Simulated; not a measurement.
# SnGe2: what a guessed cell relaxes into, part 2 of 3

The task: take a trial cell of SnGe2 to zero force and stress.

DFT PBE, scalar-relativistic, plane waves, PAW.

**3. Rough relaxation on the coarse mesh**

Contents of input.yaml:

```yaml
crystal:
  lattice:
    - [0.0, 2.99901648, 2.99901648]
    - [2.99901648, 0.0, 2.99901648]
    - [2.99901648, 2.99901648, 0.0]
  atoms:
    - { symbol: Sn, position: [0.0, 0.0, 0.0] }
    - { symbol: Ge, position: [0.25, 0.25, 0.25] }
    - { symbol: Ge, position: [0.75, 0.75, 0.75] }
basis:
  ecutwfc: 420
kpoints:
  mp_grid: { grid: [6, 6, 6] }
hamiltonian:
  xc: pbe
scf:
  occupations: { method: gaussian, width: 0.1 }
  lower_state_search: "off"
output:
  forces: true
  stress: true
  eigenvalues: true
relax:
  adjacent_minimum: "off"
  f_tol: 0.04
  max_steps: 70
  cell: { stress_tol: 0.4 }
```

Launch:

```
dft run input.yaml --threads 1 --pin off --max-ram 2560MiB --backend cpu --events-out ev --progress --plain --runs-dir out
```

The program printed:

```text
Warning: RAYON_NUM_THREADS=1 ignored (pool sized by the plan → 1); use --threads N
Engine: dft, x86_64-unknown-linux-gnu
Pseudopotentials: kind: paw
Pseudopotential: Sn, paw, valence charge 14, recommended cutoff 420 eV (normal), Sn.paw
Pseudopotential: Ge, paw, valence charge 14, recommended cutoff 420 eV (normal), Ge.paw
Functional definition: PBE
  parameter kappa = 0.804
  parameter beta = 0.06672455060314922
  exchange = pbe_x(kappa = kappa, mu = beta*pi^2/3)
  correlation = pbe_c(beta = beta)
Crystal: 3 atoms, lattice volume = 53.947 Å³
Basis set: ecut = 420 eV, 1067 PW (Γ), exchange–correlation on 60×60×60 points (8 copies of the dense FFT grid, shifted against one another)
Bands: 26, of which v1, the nominal top of the filled ones, is band 21 counted from 1 (20 counted from 0)
Symmetry: 48 space group operations
Space group: Fm-3m (ITA 225), of the structure as read, at distance tolerance 3.8e-5 Å
k-points: 16 of 216
Non-local potential: Sn, projectors of the file, l = 0: 2, l = 1: 2, l = 2: 2, l = 3: 2
Non-local potential: Ge, projectors of the file, l = 0: 2, l = 1: 2, l = 2: 3, l = 3: 1
PAW form: soft (Blöchl's): semilocal exchange-correlation on the pseudo side does not see the compensation charge
PAW one-centre angular grid: Sn, 590 points (default); XC on 64 Gauss nodes
PAW one-centre angular grid: Ge, 590 points (default); XC on 64 Gauss nodes
Initial density: superposition of atomic densities (neutral atoms: chi_scale 0, normalization atom), corrected by the library's trained network
Initial wavefunctions: pseudopotential atomic-orbital guess
Functional: x = pbe(κ = 0.804, μ = 0.2195149727645171), c = pbe(β = 0.06672455060314922)
SCF iter   1: F=—  HF=-14610.839097 eV  |F-HF|=—  |Δ(HF+E_count)|=         —  Δρ=1.88e-3  dr2=1.33e-3  ethr=1.77e-3  ⟨swp⟩=5.3  Hψ=1700  notcnv=0
preconditioner: auto → LDOS  [insulator: Δε(μ)=0.266 eV  Ē_g=22.580 eV  σ=0.100 eV  W_gap=0.52  n_scr=14 (ndim 8)  ℏωp=32.8 eV  f_vac=0.017  D(μ)=2.82/eV (n_scr^D=26)  ε∞_Penn≈3.1  β→1.0]
SCF iter   2: F=—  HF=-14610.837404 eV  |F-HF|=—  |Δ(HF+E_count)|=   1.69e-3  Δρ=1.42e-3  dr2=5.83e-4  ethr=3.16e-6  ⟨swp⟩=2.0  Hψ=886  notcnv=0
SCF iter   3: F=—  HF=-14610.836956 eV  |F-HF|=—  |Δ(HF+E_count)|=   4.48e-4  Δρ=2.44e-4  dr2=3.90e-5  ethr=1.39e-6  ⟨swp⟩=2.0  Hψ=747  notcnv=0
SCF iter   4: F=—  HF=-14610.836950 eV  |F-HF|=—  |Δ(HF+E_count)|=   6.10e-6  Δρ=1.73e-4  dr2=1.46e-5  ethr=9.28e-8  ⟨swp⟩=2.0  Hψ=747  notcnv=0
SCF iter   5: F=—  HF=-14610.836946 eV  |F-HF|=—  |Δ(HF+E_count)|=   3.72e-6  Δρ=6.85e-5  dr2=3.15e-6  ethr=3.48e-8  ⟨swp⟩=2.2  Hψ=627  notcnv=0
SCF iter   6: F=—  HF=-14610.836948 eV  |F-HF|=—  |Δ(HF+E_count)|=   1.86e-6  Δρ=2.67e-5  dr2=2.76e-7  ethr=7.50e-9  ⟨swp⟩=2.0  Hψ=747  notcnv=0
SCF iter   7: F=-14610.836948 eV  HF=-14610.836948 eV  |F-HF|=1.30e-8  |Δ(HF+E_count)|=   2.13e-8  Δρ=3.84e-6  dr2=6.63e-9  ethr=2.38e-10  ⟨swp⟩=6.8  Hψ=1886  notcnv=0
SCF 1 converged in 7 iterations: F = -14610.836948 eV  dr2 = 6.63e-9
relax step   1: F+E_penalty+E_count = -14610.83694813 eV  Δ(F+E_penalty+E_count) = +0.000e0 eV  max|allowed force component| = 1.850e-17 eV/Å  Δτ_max = 0.0000 Å  P = +41.817 GPa  Ω = 53.947 Å³  (7 SCF iters, dr2 threshold 1.00e-7 eV, accepted)
Crystal: 3 atoms, lattice volume = 62.228 Å³
Basis set: ecut = 420 eV, 1243 PW (Γ), exchange–correlation on 60×60×60 points (8 copies of the dense FFT grid, shifted against one another)
Initial density: handed on by an earlier stage of this run
Initial wavefunctions: those handed on with the density
iter 1 solved again at ethr=3.76e-5 eV; its pass at ethr=3.10e-3 eV (dr2=1.58e-2 eV) is discarded
SCF iter   1: F=—  HF=-14612.323047 eV  |F-HF|=—  |Δ(HF+E_count)|=         —  Δρ=4.99e-3  dr2=1.62e-2  ethr=3.76e-5  ⟨swp⟩=1.4  Hψ=2411  notcnv=0
preconditioner: auto → LDOS  [insulator: Δε(μ)=0.288 eV  Ē_g=22.022 eV  σ=0.100 eV  W_gap=0.56  n_scr=14 (ndim 8)  ℏωp=30.5 eV  f_vac=0.046  D(μ)=3.11/eV (n_scr^D=26)  ε∞_Penn≈2.9  β→1.0]
SCF iter   2: F=—  HF=-14612.322240 eV  |F-HF|=—  |Δ(HF+E_count)|=   8.07e-4  Δρ=1.51e-3  dr2=2.35e-3  ethr=3.76e-5  ⟨swp⟩=1.0  Hψ=416  notcnv=0
SCF iter   3: F=—  HF=-14612.322838 eV  |F-HF|=—  |Δ(HF+E_count)|=   5.98e-4  Δρ=7.22e-4  dr2=2.38e-4  ethr=5.61e-6  ⟨swp⟩=2.0  Hψ=759  notcnv=0
SCF iter   4: F=—  HF=-14612.322913 eV  |F-HF|=—  |Δ(HF+E_count)|=   7.55e-5  Δρ=3.91e-4  dr2=9.07e-5  ethr=5.66e-7  ⟨swp⟩=2.0  Hψ=760  notcnv=0
SCF iter   5: F=—  HF=-14612.322898 eV  |F-HF|=—  |Δ(HF+E_count)|=   1.58e-5  Δρ=1.61e-4  dr2=2.15e-5  ethr=2.16e-7  ⟨swp⟩=2.0  Hψ=759  notcnv=0
SCF iter   6: F=—  HF=-14612.322906 eV  |F-HF|=—  |Δ(HF+E_count)|=   8.32e-6  Δρ=4.31e-5  dr2=1.58e-6  ethr=5.11e-8  ⟨swp⟩=2.0  Hψ=760  notcnv=0
SCF iter   7: F=-14612.322907 eV  HF=-14612.322907 eV  |F-HF|=9.64e-10  |Δ(HF+E_count)|=   6.76e-7  Δρ=8.92e-6  dr2=7.46e-8  ethr=7.14e-10  ⟨swp⟩=6.4  Hψ=1945  notcnv=0
SCF 2 converged in 7 iterations: F = -14612.322907 eV  dr2 = 7.46e-8
relax step   2: F+E_penalty+E_count = -14612.32290666 eV  Δ(F+E_penalty+E_count) = -1.486e0 eV  max|allowed force component| = 1.234e-16 eV/Å  Δτ_max = 0.0000 Å  P = +18.474 GPa  Ω = 62.228 Å³  energy of the carried Pulay correction = -3.638e-3 eV  (7 SCF iters, dr2 threshold 3.00e-7 eV, accepted)
Crystal: 3 atoms, lattice volume = 70.795 Å³
Basis set: ecut = 420 eV, 1411 PW (Γ), exchange–correlation on 60×60×60 points (8 copies of the dense FFT grid, shifted against one another)
iter 1 solved again at ethr=2.58e-5 eV; its pass at ethr=3.10e-3 eV (dr2=1.08e-2 eV) is discarded
SCF iter   1: F=—  HF=-14612.940422 eV  |F-HF|=—  |Δ(HF+E_count)|=         —  Δρ=3.75e-3  dr2=1.10e-2  ethr=2.58e-5  ⟨swp⟩=1.1  Hψ=2509  notcnv=0
preconditioner: auto → LDOS  [insulator: Δε(μ)=0.102 eV  Ē_g=21.514 eV  σ=0.100 eV  W_gap=0.53  n_scr=14 (ndim 8)  ℏωp=28.6 eV  f_vac=0.058  D(μ)=1.90/eV (n_scr^D=14)  ε∞_Penn≈2.8  β→1.0]
SCF iter   2: F=—  HF=-14612.939395 eV  |F-HF|=—  |Δ(HF+E_count)|=   1.03e-3  Δρ=9.11e-4  dr2=9.95e-4  ethr=2.58e-5  ⟨swp⟩=1.9  Hψ=457  notcnv=0
SCF iter   3: F=—  HF=-14612.939524 eV  |F-HF|=—  |Δ(HF+E_count)|=   1.29e-4  Δρ=3.52e-4  dr2=6.55e-5  ethr=2.37e-6  ⟨swp⟩=2.0  Hψ=759  notcnv=0
SCF iter   4: F=—  HF=-14612.939536 eV  |F-HF|=—  |Δ(HF+E_count)|=   1.21e-5  Δρ=1.82e-4  dr2=1.62e-5  ethr=1.56e-7  ⟨swp⟩=2.0  Hψ=760  notcnv=0
SCF iter   5: F=—  HF=-14612.939527 eV  |F-HF|=—  |Δ(HF+E_count)|=   9.03e-6  Δρ=4.91e-5  dr2=2.13e-6  ethr=3.86e-8  ⟨swp⟩=2.0  Hψ=758  notcnv=0
SCF iter   6: F=-14612.939528 eV  HF=-14612.939528 eV  |F-HF|=2.42e-7  |Δ(HF+E_count)|=   8.40e-7  Δρ=1.76e-5  dr2=2.90e-7  ethr=7.14e-10  ⟨swp⟩=6.2  Hψ=1925  notcnv=0
SCF 3 converged in 6 iterations: F = -14612.939528 eV  dr2 = 2.90e-7
relax step   3: F+E_penalty+E_count = -14612.93952770 eV  Δ(F+E_penalty+E_count) = -6.166e-1 eV  max|allowed force component| = 1.696e-16 eV/Å  Δτ_max = 0.0000 Å  P = +5.830 GPa  Ω = 70.795 Å³  energy of the carried Pulay correction = -6.898e-3 eV  (6 SCF iters, dr2 threshold 3.00e-7 eV, accepted)
Crystal: 3 atoms, lattice volume = 75.585 Å³
Basis set: ecut = 420 eV, 1459 PW (Γ), exchange–correlation on 60×60×60 points (8 copies of the dense FFT grid, shifted against one another)
iter 1 solved again at ethr=6.22e-6 eV; its pass at ethr=3.10e-3 eV (dr2=2.61e-3 eV) is discarded
SCF iter   1: F=—  HF=-14613.035827 eV  |F-HF|=—  |Δ(HF+E_count)|=         —  Δρ=1.75e-3  dr2=2.75e-3  ethr=6.22e-6  ⟨swp⟩=2.0  Hψ=2494  notcnv=0
preconditioner: auto → LDOS  [insulator: Δε(μ)=0.155 eV  Ē_g=21.283 eV  σ=0.100 eV  W_gap=0.70  n_scr=14 (ndim 8)  ℏωp=27.7 eV  f_vac=0.059  D(μ)=1.20/eV (n_scr^D=8)  ε∞_Penn≈2.7  β→1.0]
SCF iter   2: F=—  HF=-14613.035699 eV  |F-HF|=—  |Δ(HF+E_count)|=   1.28e-4  Δρ=4.84e-4  dr2=1.43e-4  ethr=6.22e-6  ⟨swp⟩=2.0  Hψ=758  notcnv=0
SCF iter   3: F=—  HF=-14613.035829 eV  |F-HF|=—  |Δ(HF+E_count)|=   1.30e-4  Δρ=4.63e-4  dr2=1.09e-4  ethr=3.41e-7  ⟨swp⟩=2.0  Hψ=759  notcnv=0
SCF iter   4: F=—  HF=-14613.035690 eV  |F-HF|=—  |Δ(HF+E_count)|=   1.39e-4  Δρ=4.41e-5  dr2=1.73e-6  ethr=2.60e-7  ⟨swp⟩=2.0  Hψ=759  notcnv=0
SCF iter   5: F=-14613.035692 eV  HF=-14613.035692 eV  |F-HF|=3.17e-9  |Δ(HF+E_count)|=   1.46e-6  Δρ=4.67e-6  dr2=2.02e-8  ethr=7.14e-10  ⟨swp⟩=6.6  Hψ=1935  notcnv=0
SCF 4 converged in 5 iterations: F = -14613.035692 eV  dr2 = 2.02e-8
relax step   4: F+E_penalty+E_count = -14613.03569172 eV  Δ(F+E_penalty+E_count) = -9.616e-2 eV  max|allowed force component| = 2.313e-16 eV/Å  Δτ_max = 0.0000 Å  P = +0.892 GPa  Ω = 75.585 Å³  energy of the carried Pulay correction = -8.536e-3 eV  (5 SCF iters, dr2 threshold 3.00e-7 eV, accepted)
Crystal: 3 atoms, lattice volume = 76.520 Å³
iter 1 solved again at ethr=2.51e-7 eV; its pass at ethr=3.10e-3 eV (dr2=1.05e-4 eV) is discarded
SCF iter   1: F=—  HF=-14613.038031 eV  |F-HF|=—  |Δ(HF+E_count)|=         —  Δρ=3.22e-4  dr2=9.43e-5  ethr=2.51e-7  ⟨swp⟩=3.0  Hψ=2397  notcnv=0
preconditioner: auto → LDOS  [insulator: Δε(μ)=0.150 eV  Ē_g=21.250 eV  σ=0.100 eV  W_gap=0.68  n_scr=14 (ndim 8)  ℏωp=27.5 eV  f_vac=0.059  D(μ)=1.20/eV (n_scr^D=8)  ε∞_Penn≈2.7  β→1.0]
SCF iter   2: F=—  HF=-14613.038107 eV  |F-HF|=—  |Δ(HF+E_count)|=   7.56e-5  Δρ=1.26e-4  dr2=8.07e-6  ethr=2.25e-7  ⟨swp⟩=2.0  Hψ=758  notcnv=0
SCF iter   3: F=—  HF=-14613.038103 eV  |F-HF|=—  |Δ(HF+E_count)|=   3.54e-6  Δρ=8.85e-5  dr2=4.39e-6  ethr=1.92e-8  ⟨swp⟩=2.0  Hψ=759  notcnv=0
SCF iter   4: F=—  HF=-14613.038099 eV  |F-HF|=—  |Δ(HF+E_count)|=   4.45e-6  Δρ=2.71e-5  dr2=4.64e-7  ethr=1.05e-8  ⟨swp⟩=2.0  Hψ=758  notcnv=0
SCF iter   5: F=-14613.038098 eV  HF=-14613.038098 eV  |F-HF|=4.58e-8  |Δ(HF+E_count)|=   4.78e-7  Δρ=5.05e-6  dr2=1.55e-8  ethr=7.14e-10  ⟨swp⟩=5.4  Hψ=1794  notcnv=0
SCF 5 converged in 5 iterations: F = -14613.038098 eV  dr2 = 1.55e-8
relax step   5: F+E_penalty+E_count = -14613.03809823 eV  Δ(F+E_penalty+E_count) = -2.407e-3 eV  max|allowed force component| = 2.621e-16 eV/Å  Δτ_max = 0.0000 Å  P = +0.042 GPa  Ω = 76.520 Å³  energy of the carried Pulay correction = -8.843e-3 eV  (5 SCF iters, dr2 threshold 3.00e-7 eV, accepted)
Basis set: ecut = 420 eV, 1459 PW (Γ), exchange–correlation on 64×64×64 points (8 copies of the dense FFT grid, shifted against one another)
Initial wavefunctions: pseudopotential atomic-orbital guess (no wavefunctions were taken with the density)
iter 1 solved again at ethr=3.03e-6 eV; its pass at ethr=3.10e-3 eV (dr2=1.27e-3 eV) is discarded
SCF iter   1: F=—  HF=-14612.919715 eV  |F-HF|=—  |Δ(HF+E_count)|=         —  Δρ=6.31e-3  dr2=1.08e-3  ethr=3.03e-6  ⟨swp⟩=2.0  Hψ=2595  notcnv=0
preconditioner: auto → none  [insulator: Δε(μ)=0.152 eV  Ē_g=21.268 eV  σ=0.100 eV  W_gap=0.68  n_scr=14 (ndim 8)  ℏωp=27.5 eV  f_vac=0.060  D(μ)=1.09/eV (n_scr^D=0)  ε∞_Penn≈2.7]
SCF iter   2: F=—  HF=-14613.039072 eV  |F-HF|=—  |Δ(HF+E_count)|=   1.19e-1  Δρ=3.21e-3  dr2=3.66e-4  ethr=2.56e-6  ⟨swp⟩=2.0  Hψ=761  notcnv=0
preconditioner: auto → LDOS  [insulator: Δε(μ)=0.148 eV  Ē_g=21.221 eV  σ=0.100 eV  W_gap=0.67  n_scr=14 (ndim 8)  ℏωp=27.5 eV  f_vac=0.061  D(μ)=1.16/eV (n_scr^D=8)  ε∞_Penn≈2.7  β→1.0]
SCF iter   3: F=—  HF=-14613.084494 eV  |F-HF|=—  |Δ(HF+E_count)|=   4.54e-2  Δρ=6.41e-4  dr2=6.02e-5  ethr=8.72e-7  ⟨swp⟩=2.1  Hψ=760  notcnv=0
SCF iter   4: F=—  HF=-14613.086422 eV  |F-HF|=—  |Δ(HF+E_count)|=   1.93e-3  Δρ=8.24e-5  dr2=5.27e-6  ethr=1.43e-7  ⟨swp⟩=2.0  Hψ=759  notcnv=0
SCF iter   5: F=—  HF=-14613.086425 eV  |F-HF|=—  |Δ(HF+E_count)|=   2.30e-6  Δρ=2.24e-5  dr2=7.36e-7  ethr=1.26e-8  ⟨swp⟩=2.0  Hψ=759  notcnv=0
SCF iter   6: F=—  HF=-14613.086422 eV  |F-HF|=—  |Δ(HF+E_count)|=   2.99e-6  Δρ=7.69e-6  dr2=4.76e-8  ethr=1.75e-9  ⟨swp⟩=2.0  Hψ=759  notcnv=0
SCF iter   7: F=—  HF=-14613.086422 eV  |F-HF|=—  |Δ(HF+E_count)|=   2.01e-8  Δρ=1.61e-6  dr2=2.97e-9  ethr=1.13e-10  ⟨swp⟩=2.0  Hψ=753  notcnv=0
SCF iter   8: F=-14613.086422 eV  HF=-14613.086422 eV  |F-HF|=1.02e-10  |Δ(HF+E_count)|=   2.82e-9  Δρ=3.45e-7  dr2=2.51e-10  ethr=4.57e-12  ⟨swp⟩=4.6  Hψ=1288  notcnv=0
SCF 6 converged in 8 iterations: F = -14613.086422 eV  dr2 = 2.51e-10
relax step   6: F+E_penalty+E_count = -14613.08642155 eV  Δ(F+E_penalty+E_count) = -4.832e-2 eV  max|allowed force component| = 2.405e-16 eV/Å  Δτ_max = 0.0000 Å  P = +1.257 GPa  Ω = 76.520 Å³  stress off target by 1.26e0 GPa  SCF on the basis re-selected at this cell (its energy is not comparable with the rows above)  (8 SCF iters)
basis re-selected at this cell: Δ(F+E_penalty+E_count) = -4.832e-2 eV, ΔP = +1.215 GPa vs the last step (what re-selecting the basis moved, of the pressure what is left beyond the Pulay correction that the steps carried, after the strain that the cell walked since its last selection, with what the two solves' SCF thresholds leave and, on support functions, any second-order correction that the steps lacked; it is no measure of the basis error at this ecutwfc). The dense FFT grid was sized anew with the basis: this SCF ran on 32×32×32 points, the steps before it on 30×30×30, so part of this shift can come from that change (see relax.cell in the input reference). This SCF's stress stands 1.26e0 GPa from its target on what of the cell is left free (relax.cell.stress_tol is 4.00e-1 GPa) and its largest allowed force component is 2.41e-16 eV/Å (relax.f_tol is 4.00e-2 eV/Å): not within both, so this SCF does not close the relaxation
Crystal: 3 atoms, lattice volume = 77.929 Å³
Basis set: ecut = 420 eV, 1471 PW (Γ), exchange–correlation on 64×64×64 points (8 copies of the dense FFT grid, shifted against one another)
iter 1 solved again at ethr=4.29e-7 eV; its pass at ethr=3.10e-3 eV (dr2=1.80e-4 eV) is discarded
SCF iter   1: F=—  HF=-14613.092916 eV  |F-HF|=—  |Δ(HF+E_count)|=         —  Δρ=4.39e-4  dr2=1.97e-4  ethr=4.29e-7  ⟨swp⟩=2.8  Hψ=2516  notcnv=0
preconditioner: auto → LDOS  [insulator: Δε(μ)=0.138 eV  Ē_g=21.172 eV  σ=0.100 eV  W_gap=0.65  n_scr=14 (ndim 8)  ℏωp=27.3 eV  f_vac=0.061  D(μ)=1.17/eV (n_scr^D=8)  ε∞_Penn≈2.7  β→1.0]
SCF iter   2: F=—  HF=-14613.092904 eV  |F-HF|=—  |Δ(HF+E_count)|=   1.19e-5  Δρ=7.93e-5  dr2=7.99e-6  ethr=4.29e-7  ⟨swp⟩=2.0  Hψ=489  notcnv=0
SCF iter   3: F=—  HF=-14613.092907 eV  |F-HF|=—  |Δ(HF+E_count)|=   2.90e-6  Δρ=2.99e-5  dr2=5.97e-7  ethr=1.90e-8  ⟨swp⟩=2.1  Hψ=620  notcnv=0
SCF iter   4: F=-14613.092907 eV  HF=-14613.092907 eV  |F-HF|=1.99e-7  |Δ(HF+E_count)|=   1.99e-7  Δρ=1.31e-5  dr2=9.72e-8  ethr=7.14e-10  ⟨swp⟩=6.2  Hψ=1886  notcnv=0
SCF 7 converged in 4 iterations: F = -14613.092907 eV  dr2 = 9.72e-8
relax step   7: F+E_penalty+E_count = -14613.09290651 eV  Δ(F+E_penalty+E_count) = -6.485e-3 eV  max|allowed force component| = 2.621e-16 eV/Å  Δτ_max = 0.0000 Å  P = +0.297 GPa  Ω = 77.929 Å³  energy of the carried Pulay correction = -2.819e-4 eV  (4 SCF iters, dr2 threshold 3.00e-7 eV, accepted)
Basis set: ecut = 420 eV, 1471 PW (Γ), exchange–correlation on 72×72×72 points (8 copies of the dense FFT grid, shifted against one another)
iter 1 solved again at ethr=2.04e-7 eV; its pass at ethr=3.10e-3 eV (dr2=8.59e-5 eV) is discarded
SCF iter   1: F=—  HF=-14613.092528 eV  |F-HF|=—  |Δ(HF+E_count)|=         —  Δρ=1.95e-4  dr2=7.29e-7  ethr=2.04e-7  ⟨swp⟩=2.5  Hψ=2641  notcnv=0
preconditioner: auto → LDOS  [insulator: Δε(μ)=0.137 eV  Ē_g=21.171 eV  σ=0.100 eV  W_gap=0.65  n_scr=14 (ndim 8)  ℏωp=27.3 eV  f_vac=0.060  D(μ)=1.18/eV (n_scr^D=8)  ε∞_Penn≈2.7  β→1.0]
SCF iter   2: F=—  HF=-14613.093184 eV  |F-HF|=—  |Δ(HF+E_count)|=   6.56e-4  Δρ=2.31e-5  dr2=2.31e-7  ethr=1.74e-9  ⟨swp⟩=2.3  Hψ=765  notcnv=0
SCF iter   3: F=—  HF=-14613.093181 eV  |F-HF|=—  |Δ(HF+E_count)|=   2.68e-6  Δρ=1.30e-5  dr2=2.93e-8  ethr=5.49e-10  ⟨swp⟩=2.0  Hψ=759  notcnv=0
SCF iter   4: F=—  HF=-14613.093183 eV  |F-HF|=—  |Δ(HF+E_count)|=   2.36e-6  Δρ=2.57e-6  dr2=3.44e-9  ethr=6.99e-11  ⟨swp⟩=2.0  Hψ=760  notcnv=0
SCF iter   5: F=-14613.093183 eV  HF=-14613.093183 eV  |F-HF|=7.64e-11  |Δ(HF+E_count)|=   8.33e-8  Δρ=1.02e-6  dr2=7.94e-10  ethr=4.57e-12  ⟨swp⟩=4.9  Hψ=1405  notcnv=0
SCF 8 converged in 5 iterations: F = -14613.093183 eV  dr2 = 7.94e-10
relax step   8: F+E_penalty+E_count = -14613.09318341 eV  Δ(F+E_penalty+E_count) = -2.769e-4 eV  max|allowed force component| = 2.344e-16 eV/Å  Δτ_max = 0.0000 Å  P = +0.292 GPa  Ω = 77.929 Å³  stress off target by 2.92e-1 GPa  SCF on the basis re-selected at this cell (its energy is not comparable with the rows above)  (5 SCF iters)
basis re-selected at this cell: Δ(F+E_penalty+E_count) = -2.769e-4 eV, ΔP = -0.005 GPa vs the last step (what re-selecting the basis moved, of the pressure what is left beyond the Pulay correction that the steps carried, after the strain that the cell walked since its last selection, with what the two solves' SCF thresholds leave and, on support functions, any second-order correction that the steps lacked; it is no measure of the basis error at this ecutwfc). The dense FFT grid was sized anew with the basis: this SCF ran on 36×36×36 points, the steps before it on 32×32×32, so part of this shift can come from that change (see relax.cell in the input reference). This SCF's stress stands 2.92e-1 GPa from its target on what of the cell is left free (relax.cell.stress_tol is 4.00e-1 GPa) and its largest allowed force component is 2.34e-16 eV/Å (relax.f_tol is 4.00e-2 eV/Å): within both
SCF converged after 5 iterations
Free energy (F): -14613.093183 eV
Harris-Foulkes:  -14613.093183 eV  (|F-HF|=7.64e-11)
Internal energy: -14613.087278 eV  (E = F + TS)
E sigma→0 (E₀):  -14613.090231 eV
Entropy (-TS):   -0.005905 eV (-1.968 meV/atom)
Fermi energy:    8.475796 eV
--- Per-component energies (eV) ---
  E_band       = -410.633080
  E_kinetic    = 405.279503
  E_local      = -5838.329622  (includes V_loc(G=0)·N_el)
  E_nonlocal   = 796.629841
  E_hartree    = 2707.693837
  E_xc         = -532.212743
  E_vxc        = -222.983453  (∫ρ·V_xc dr)
  E_paw        = -8168.257153  (= ΣΔE_a)
  E_vpaw       = -966.617781  (= ΣTr[D̂ρ^β])
  E_aug_tail   = 0.000791  (compensation charges beyond the density's cutoff)
  E_ewald      = -3983.891732
  E_smearing   = -0.005905  (= −TS)
  E_closure    = 0.000000  (closes the sum)
  Σ components = -14613.093183   (vs F -14613.093183, Δ=0.00e0)
--- Forces (eV/Å), atoms counted from 1 ---
  atom   1  Sn     0.00000000     0.00000000     0.00000000
  atom   2  Ge    -0.00000000    -0.00000000    -0.00000000
  atom   3  Ge    -0.00000000     0.00000000     0.00000000
  max |Σ_I F_I| component: 5.55e-17 eV/Å
--- Stress (GPa, compression-positive) ---
        0.292087      -0.000000      -0.000000
       -0.000000       0.292087       0.000000
       -0.000000      -0.000000       0.292087
  P = ⅓ Tr σ = 0.2921 GPa (2.921 kbar)
--- Band table (eV; the first three rows and the last of 16) ---
  k-point 0: bands = ["-16.2202", "-16.2202", "-16.2125", "-16.2125", "-16.2125", "-16.1963", "-16.1963", "-16.1963", "-16.1754", "-16.1754", "-12.9386", "-12.9386", "-12.9386", "-12.9107", "-12.9107", "-3.1073", "2.7624", "6.4185", "7.3920", "7.3920", "7.3920", "7.9727", "7.9727", "7.9727", "11.6906", "11.6906"]
  k-point 1: bands = ["-16.2171", "-16.2171", "-16.2121", "-16.2114", "-16.2114", "-16.1973", "-16.1973", "-16.1966", "-16.1784", "-16.1784", "-12.9393", "-12.9372", "-12.9372", "-12.9109", "-12.9109", "-2.8554", "2.2760", "4.9664", "6.8809", "6.8809", "7.3316", "8.3874", "8.3874", "10.3018", "11.5853", "11.5853"]
  k-point 2: bands = ["-16.2097", "-16.2090", "-16.2090", "-16.2083", "-16.2083", "-16.2002", "-16.2002", "-16.1989", "-16.1865", "-16.1865", "-12.9409", "-12.9347", "-12.9347", "-12.9111", "-12.9111", "-2.1165", "0.8781", "3.9610", "6.4318", "6.4318", "7.6916", "8.3404", "8.3404", "11.3884", "12.4762", "12.4762"]
  k-point 15: bands = ["-16.2132", "-16.2124", "-16.2068", "-16.2060", "-16.2046", "-16.2034", "-16.2028", "-16.1961", "-16.1890", "-16.1811", "-12.9431", "-12.9331", "-12.9281", "-12.9134", "-12.9107", "-0.2939", "0.5684", "0.6061", "4.3044", "6.1158", "9.0010", "9.0120", "12.0373", "12.2905", "12.5597", "14.1132"]
--- Relaxed structure (6 steps of the walk, 6 accepted, 2 SCFs on fresh bases) ---
  F+E_penalty+E_count = -14613.09318341 eV   max|allowed force component| = 2.344e-16 eV/Å   (the final SCF, on the basis selected at the relaxed cell)
  cell:  # Å, volume = 77.9290 Å³
    - [5.2705254465263765e-34, 3.390182151795302, 3.390182151795302]
    - [3.390182151795302, 5.254602408923578e-34, 3.390182151795302]
    - [3.390182151795302, 3.390182151795302, -1.7897494265545757e-33]
  atoms:
    - { symbol: Sn, position: [-5.659832002357102e-34, 1.062674849413311e-33, -1.979519692738116e-34] }
    - { symbol: Ge, position: [0.25, 0.25, 0.25] }
    - { symbol: Ge, position: [0.75, 0.75, 0.75] }
```

Run time: 26 s. Hardware: 1 thread of Intel Xeon at 2.50GHz (Skylake/Cascade Lake), shared host; peak memory 0.4 GiB.

Relaxation path:

| step | energy from step 1 (eV/cell) | largest force component (eV/Å) | pressure (GPa) | volume (Å³) |
| --- | --- | --- | --- | --- |
| 1 | 0.0000 | 0.0000 | 41.82 | 53.95 |
| 2 | -1.4860 | 0.0000 | 18.47 | 62.23 |
| 3 | -2.1026 | 0.0000 | 5.83 | 70.80 |
| 4 | -2.1987 | 0.0000 | 0.89 | 75.58 |
| 5 | -2.2012 | 0.0000 | 0.04 | 76.52 |
| 6 | -2.2495 | 0.0000 | 1.26 | 76.52 |
| 7 | -2.2560 | 0.0000 | 0.30 | 77.93 |
| 8 | -2.2562 | 0.0000 | 0.29 | 77.93 |

Step 1 is the start. Steps 6, 8 each repeat the geometry before them on a plane-wave basis chosen anew, so the energy can jump there without any move.

Lengths and angles in the start's conventional setting:

|  | before | after | change |
| --- | --- | --- | --- |
| a (Å) | 5.998 | 6.780 | +13.0 % |
| b (Å) | 5.998 | 6.780 | +13.0 % |
| c (Å) | 5.998 | 6.780 | +13.0 % |
| volume (Å³/atom) | 17.98 | 25.98 | +44.5 % |
| shortest distance (Å) | 2.597 | 2.936 | +13.0 % |
| space group (0.01 Å) | Fm-3m | Fm-3m | same |

Forces and stress were held to the start's 48 operations: a distortion of lower symmetry was not tested.

[end of part 2 of 3]
